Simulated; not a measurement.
**Bi2Te3 (R-3m): relaxation of cell and ions**

What cell does Bi2Te3 (R-3m) relax to? A script is to give a relaxation of cell and ions; the system is Bi2Te3 (R-3m).

Program: an electronic-structure code, driven from Python. Level of theory: DFT PBE, plane waves, PAW. These are calculated values, not measurements.

## 1. The structure

Symmetry: R-3m, No. 166, trigonal system. Conventional cell: a = 4.386 Å, b = 4.386 Å, c = 30.497 Å, α = 90.00°, β = 90.00°, γ = 120.00°. Bi (site symmetry 3m) is surrounded by 6 Te at 3.07 to 3.25 Å. Te (site symmetry -3m) is surrounded by 6 Bi at 3.25 Å. Around Te (site symmetry 3m) lie 3 Bi at 3.07 Å.

No structure file is read: the coordinates are typed or built in the script.

## 2. The code

Contents of vcrelax.py:

```python
# -*- coding: utf-8 -*-
"""Cell relaxation of Bi2Te3."""

import dft as az
from ase import Atoms
from ase.data import atomic_numbers
from ase.neighborlist import neighbor_list
import matplotlib.pyplot as plt
import numpy as np
import pandas as pd
import spglib

FUNCTIONAL = "PBE"
KMESH = (6, 6, 6)
FMAX = 0.02

def edges_and_angles(cell):
    cell = np.asarray(cell)
    a, b, c = np.linalg.norm(cell, axis=1)
    cosines = cell[1] @ cell[2] / (b * c), cell[0] @ cell[2] / (a * c), cell[0] @ cell[1] / (a * b)
    return (a, b, c, *np.degrees(np.arccos(cosines)))

vectors = np.array([
    [2.193, 1.26612914, 10.16566667],
    [-2.193, 1.26612914, 10.16566667],
    [0.0, -2.53225828, 10.16566667],
])
cell = (
    az.Lattice.of(vectors)
    .atom("Bi", [0.4, 0.4, 0.4])
    .atom("Bi", [0.6, 0.6, 0.6])
    .atom("Te", [0.0, 0.0, 0.0])
    .atom("Te", [0.2095, 0.2095, 0.2095])
    .atom("Te", [0.7905, 0.7905, 0.7905])
)

# a pressure is positive in compression
setup = (
    cell.calculation()
    .functional(FUNCTIONAL)
    .pseudopotentials("paw")
    .kpoints(*KMESH)
    .occupations(az.OccupationsMethod.FIXED)
    .relax(force_tolerance=FMAX, pressure=10)
    .density()
    .bader_charges()
)
steps = []


def follow(event):
    if event["event"] != "relax_step":
        return
    row = event["data"]
    steps.append(row)
    print(f"step {row['step']:3d}  E = {row['lagrangian_ev']:.5f} eV  largest force component = {row['allowed_force_max_ev_ang']:.4f} eV/A  P = {row['pressure_gpa']:.3f} GPa")


res = setup.session().plan(threads=1).execute(on_event=follow)
data = res.report

first, last = steps[0], steps[-1]
symbols = [site.symbol for site in res.lattice.sites]
print(f"energy gained {first['lagrangian_ev'] - last['lagrangian_ev']:.4f} eV in {len(steps) - 1} steps")
for label, vectors in (("before", first["cell_ang"]), ("after", res.lattice.cell_ang)):
    print(label, "a b c (A) {:.4f} {:.4f} {:.4f}  angles {:.2f} {:.2f} {:.2f}".format(*edges_and_angles(vectors)), f" V = {abs(np.linalg.det(vectors)):.3f} A^3")
print("final stress xx yy zz (GPa, compression positive):", np.round(np.diag(data["stress_gpa"]), 3) + 0.0)

fractions = [site.position_frac for site in res.lattice.sites]
numbers = [atomic_numbers[s] for s in symbols]
for tolerance in (1e-3, 1e-2, 1e-1):
    print(f"space group at {tolerance} A:", spglib.get_spacegroup((res.lattice.cell_ang, fractions, numbers), symprec=tolerance))

fig, (top, bottom) = plt.subplots(2, 1, sharex=True, figsize=(4.5, 4))
top.plot([s["lagrangian_ev"] - last["lagrangian_ev"] for s in steps], "o-")
top.set_ylabel("E - E(final) (eV)")
bottom.semilogy([max(s["allowed_force_max_ev_ang"], 1e-6) for s in steps], "s-")
bottom.set(xlabel="step", ylabel="largest force (eV/A)")
fig.tight_layout()
fig.savefig("relax.png", dpi=100)

change = np.array(last["positions_ang"]) @ np.linalg.inv(last["cell_ang"]) - np.array(first["positions_ang"]) @ np.linalg.inv(first["cell_ang"])
moved = np.linalg.norm(change @ np.array(last["cell_ang"]), axis=1)
print("displacement within the cell, strain taken out (A):", " ".join(f"{s}:{d:.3f}" for s, d in zip(symbols, moved)))

final = Atoms(symbols, positions=last["positions_ang"], cell=res.lattice.cell_ang, pbc=True)
i, j, d = neighbor_list("ijd", final, 4.5)
print("neighbours within 1.1 times the shortest distance of each atom (A)")
for atom in range(len(final)):
    near = [m for m in np.argsort(d) if i[m] == atom]
    shell = [m for m in near if d[m] < 1.1 * d[near[0]]]
    print(f"{symbols[atom]}{atom} ({len(shell)}):", ", ".join(f"{symbols[j[m]]} {d[m]:.3f}" for m in shell))

print("%-22s %14.5f eV" % ("F = E - TS", data["free_energy_ev"]))
print("%-22s %14.5f eV" % ("E", data["internal_energy_ev"]))
print("%-22s %14.5f eV" % ("Harris-Foulkes", data["harris_foulkes_ev"]))
print("%-22s %14.5f eV" % ("Fermi level", data["fermi_energy_ev"]))

rho = res.density()
total = sum(ch.density_e_per_ang3 for ch in rho.channels[:2]) if len(rho.channels) < 3 else rho.channels[0].density_e_per_ang3
print("grid", rho.dims, "electrons", round(float(total.mean() * rho.cell_volume_ang3), 4))
profile = total.mean(axis=(1, 2))
print("planar average along grid axis 0 (e/A^3):")
print(np.array2string(profile[:: max(len(profile) // 16, 1)], precision=4))

basins = res.bader_charges()
frame = pd.DataFrame([(a.symbol, a.partial_charge_e, a.basin.volume_ang3) for a in basins.atoms], columns=["atom", "charge (e)", "volume (A^3)"])
print(frame.round(3).to_string())
print("sum of charges", round(frame["charge (e)"].sum(), 4), " sum of volumes", round(frame["volume (A^3)"].sum(), 3))
```

## 3. What the engine is handed

The engine receives this input:

```yaml
crystal:
  lattice:
    - [2.193, 1.26612914, 10.16566667]
    - [-2.193, 1.26612914, 10.16566667]
    - [0.0, -2.53225828, 10.16566667]
  atoms:
    - { symbol: Bi, position: [0.4, 0.4, 0.4] }
    - { symbol: Bi, position: [0.6, 0.6, 0.6] }
    - { symbol: Te, position: [0.0, 0.0, 0.0] }
    - { symbol: Te, position: [0.2095, 0.2095, 0.2095] }
    - { symbol: Te, position: [0.7905, 0.7905, 0.7905] }
kpoints:
  mp_grid:
    grid: [6, 6, 6]
hamiltonian:
  xc: pbe
  pseudopotentials:
    kind: paw
scf:
  occupations:
    method: fixed
relax:
  f_tol: 0.02
  cell:
    p_target: 10.0
output:
  write_density: true
  bader: true
```

## 4. The run

Run with:

```bash
> python vcrelax.py
```

The log of the run, shortened:

```text
DeckWarning: basis.ecutwfc = 420 eV, auto-derived from the records' recommended cutoffs: set by Bi (normal level)
step   1  E = -45734.10867 eV  largest force component = 0.0381 eV/A  P = 1.901 GPa
step   2  E = -45733.18386 eV  largest force component = 0.8063 eV/A  P = 12.584 GPa
[...]
step   3  E = -45733.40570 eV  largest force component = 0.0326 eV/A  P = 9.817 GPa
step   4  E = -45733.39898 eV  largest force component = 0.0152 eV/A  P = 10.004 GPa
step   5  E = -45733.39942 eV  largest force component = 0.0008 eV/A  P = 10.004 GPa
step   6  E = -45733.39558 eV  largest force component = 0.0010 eV/A  P = 9.998 GPa
energy gained -0.7131 eV in 5 steps
before a b c (A) 10.4763 10.4763 10.4763  angles 24.17 24.17 24.17  V = 169.357 A^3
after a b c (A) 10.0207 10.0207 10.0207  angles 24.18 24.18 24.18  V = 148.329 A^3
final stress xx yy zz (GPa, compression positive): [9.998 9.998 9.998]
space group at 0.001 A: R-3m (166)
space group at 0.01 A: R-3m (166)
space group at 0.1 A: R-3m (166)
displacement within the cell, strain taken out (A): Bi:0.035 Bi:0.035 Te:0.000 Te:0.128 Te:0.128
neighbours within 1.1 times the shortest distance of each atom (A)
Bi0 (6): Te 2.995, Te 2.995, Te 2.995, Te 3.129, Te 3.129, Te 3.129
Bi1 (6): Te 2.995, Te 2.995, Te 2.995, Te 3.129, Te 3.129, Te 3.129
Te2 (6): Bi 3.129, Bi 3.129, Bi 3.129, Bi 3.129, Bi 3.129, Bi 3.129
Te3 (3): Bi 2.995, Bi 2.995, Bi 2.995
Te4 (3): Bi 2.995, Bi 2.995, Bi 2.995
F = E - TS               -45733.39558 eV
E                        -45733.39558 eV
[...]
Fermi level                  11.75034 eV
grid (30, 72, 30) electrons 78.0
planar average along grid axis 0 (e/A^3):
[0.5429 0.5385 0.5294 0.5248 0.5305 0.5446 0.5603 0.5667 0.5556 0.5307
 0.5037 0.4866 0.4856 0.4963 0.5073 0.5116 0.5073 0.4963 0.4856 0.4866
 0.5037 0.5307 0.5556 0.5667 0.5603 0.5446 0.5305 0.5248 0.5294 0.5385]
  atom  charge (e)  volume (A^3)
0   Bi       0.626        25.585
1   Bi       0.626        25.585
2   Te      -0.571        32.926
3   Te      -0.340        32.116
4   Te      -0.340        32.116
sum of charges 0.0  sum of volumes 148.329
```

(Warnings from the package without file and line, shortened.)

Wall time 3.2 min (1 thread of Arm Neoverse N1, shared host); peak memory 0.68 GiB.

Lines on the test bed's own set-up are left out of the output.

## 5. What the engine kept of the run

From the engine's report, whether the script printed it or not:

```csv
item,value
SCF cycles in all,36
k-points solved,32
plane waves,2841
bands,47
valence electrons,78
free energy (eV),-45733.39558
Fermi level (eV),11.750
"lowest empty less highest filled level on the mesh, by band count (eV)",0.169
pressure (GPa; positive when compressed),10.00
```

## 6. How the relaxation went

Step by step:

| step | E - E(step 1) (eV/cell) | largest force component (eV/Å) | pressure (GPa) | volume (Å³) |
| --- | --- | --- | --- | --- |
| 1 | 0.0000 | 0.0381 | 1.90 | 169.36 |
| 2 | 0.9248 | 0.8063 | 12.58 | 146.32 |
| 3 | 0.7030 | 0.0326 | 9.82 | 148.49 |
| 4 | 0.7097 | 0.0152 | 10.00 | 148.32 |
| 5 | 0.7092 | 0.0008 | 10.00 | 148.33 |
| 6 | 0.7131 | 0.0010 | 10.00 | 148.33 |

Step 1 is the start. Step 6 repeats the geometry before it on a plane-wave basis chosen anew for that cell, so its energy need not be comparable with the rows above.

Lengths and angles in the start's conventional setting:

«Before» is this run's own start.

|  | before | after | change |
| --- | --- | --- | --- |
| a (Å) | 4.386 | 4.197 | -4.3 % |
| b (Å) | 4.386 | 4.197 | -4.3 % |
| c (Å) | 30.497 | 29.170 | -4.4 % |
| volume (Å³/atom) | 33.87 | 29.67 | -12.4 % |
| shortest distance (Å) | 3.074 | 2.995 | -2.6 % |
| space group (0.01 Å) | R-3m | R-3m | same |

Forces and stress were held to the start's 12 operations: a distortion of lower symmetry was not tested.

Under a set pressure the enthalpy E + pV is minimised, so E itself may rise.

## 7. Outcome

| quantity | value |
| --- | --- |
| free energy | -45733.3956 eV (-9146.6791 eV/atom) |
| Bader charges | Bi +0.63, Te -0.57 to -0.34 e |
| moves of the relaxation | 4 |
| last largest force component | 0.0010 eV/Å |
| relaxed conventional cell | a = 4.197 Å, b = 4.197 Å, c = 29.170 Å, α = 90.00°, β = 90.00°, γ = 120.00° |
| space group at the end | R-3m |

**Reading.** The volume shrank by 12.4 % over 4 moves under the 10 GPa asked, and the space group stayed R-3m. By Bader's charges (0.6 e at most) the bonding is polar. Part of the cell is held or a pressure is applied, so the end point needn't be the zero-pressure lattice. At a fixed pressure a relaxation lowers the enthalpy F + PV, while F alone can rise. Only differences from the Fermi energy are physical; the zero of the scale is a convention. Energies along a relaxation are free energies. Rows at an unchanged volume are solved on a plane-wave basis chosen afresh for that cell, so the energy jumps there and such rows are no steps of the walk. Bader volumes count only the part of each basin above a small density, so their sum can fall short of the cell. Edges and angles that the script prints are those of the cell as typed, here a primitive one. Symmetry holds the cell in this phase, whether or not it is the stable one at this pressure. Spin-orbit coupling, which matters for elements this heavy, is left out. Grid values close to the nuclei reflect the PAW or pseudopotential construction, not the all-electron fields.
